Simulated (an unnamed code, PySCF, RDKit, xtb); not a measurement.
**CH11OPSi3: ranking a sample of isomers**

Which of a sample of isomers of CH11OPSi3 is the most stable in the gas at 298.15 K, and what are its properties? The sample is small against all isomers, and the most stable one of this formula need not be in it.

Plan: many cheap relaxations first (GFN2-xTB), then density-functional screening, relaxation at r2SCAN-D4/def2-SVP, vibrations (at GFN2-xTB) and a final energy. The numbers are computed, not measured.

## (1) Possible bonding patterns

Isomers were taken from a list of plausible structures; this is a sample, not all of them. That gives 7 candidates.

```
label                        SMILES     spin
 c088       CO[SiH2]P([SiH3])[SiH3]  singlet
 c125    C[SiH2][P@@H][SiH2]O[SiH3]  singlet
 c423       O[SiH2][Si@H](P)C[SiH3]  singlet
 c478      C[Si@@H](P)O[SiH2][SiH3]  singlet
 c645  C[Si@@H](O[SiH3])[P@H][SiH3]  singlet
 c735         C[SiH2][SiH2]O[SiH2]P  singlet
 c854       C[SiH2][Si@H](P)O[SiH3]  singlet
```

Candidates are built by distance geometry, with a force field where one applies, in up to four conformers (letters a to d).

**Question.** With final energies at CCSD(T)/def2-SVP + MP2/def2-TZVPP - MP2/def2-SVP, which structure will this search put lowest in free energy, and by what margin?

| quantity | value |
| --- | --- |
| lowest structure found | C[Si@@H](O[SiH3])[P@H][SiH3], singlet |
| next finalist | C[SiH2][P@@H][SiH2]O[SiH3], singlet, 2.9 kcal/mol higher in G |
| share at equilibrium, among the finalists | 99.2 % |
| dipole moment (PBE0/def2-SVPD) | 0.60 D |
| HOMO energy (PBE0/def2-SVPD) | -7.28 eV |
| LUMO energy (PBE0/def2-SVPD) | -0.27 eV |
| HOMO–LUMO gap (PBE0/def2-SVPD) | 7.01 eV |
| lowest excitation (TD-PBE0/def2-SVPD) | 5.82 eV (f = 0.005) |
| strongest of the states computed, same level | 7.00 eV (f = 0.081) |
| lowest triplet excitation, same level, Tamm-Dancoff | 5.28 eV |
| vertical ionisation energy | 9.02 eV |
| vertical electron affinity | -0.99 eV (unbound: the value depends on the basis) |
| vertical triplet less singlet | +5.32 eV |

The search ends on `C[Si@@H](O[SiH3])[P@H][SiH3]`. The margin, 2.9 kcal/mol, is modest. HF/STO-3G, r2SCAN-D4/def2-SVP, r2SCAN-D4/def2-SVP, relaxed, HF/def2-SVP and MP2/def2-SVP already put its bonding pattern lowest among the structures in one piece; GFN2-xTB favours the singlet C[SiH2][P@@H][SiH2]O[SiH3]. 10 minima inside the window were never screened. Lowest found is not proven lowest: the search is finite, and each finalist counts with one conformer. Only 7 drawn patterns were tried, so whole families of isomers are missing, and the result ranks this sample alone.
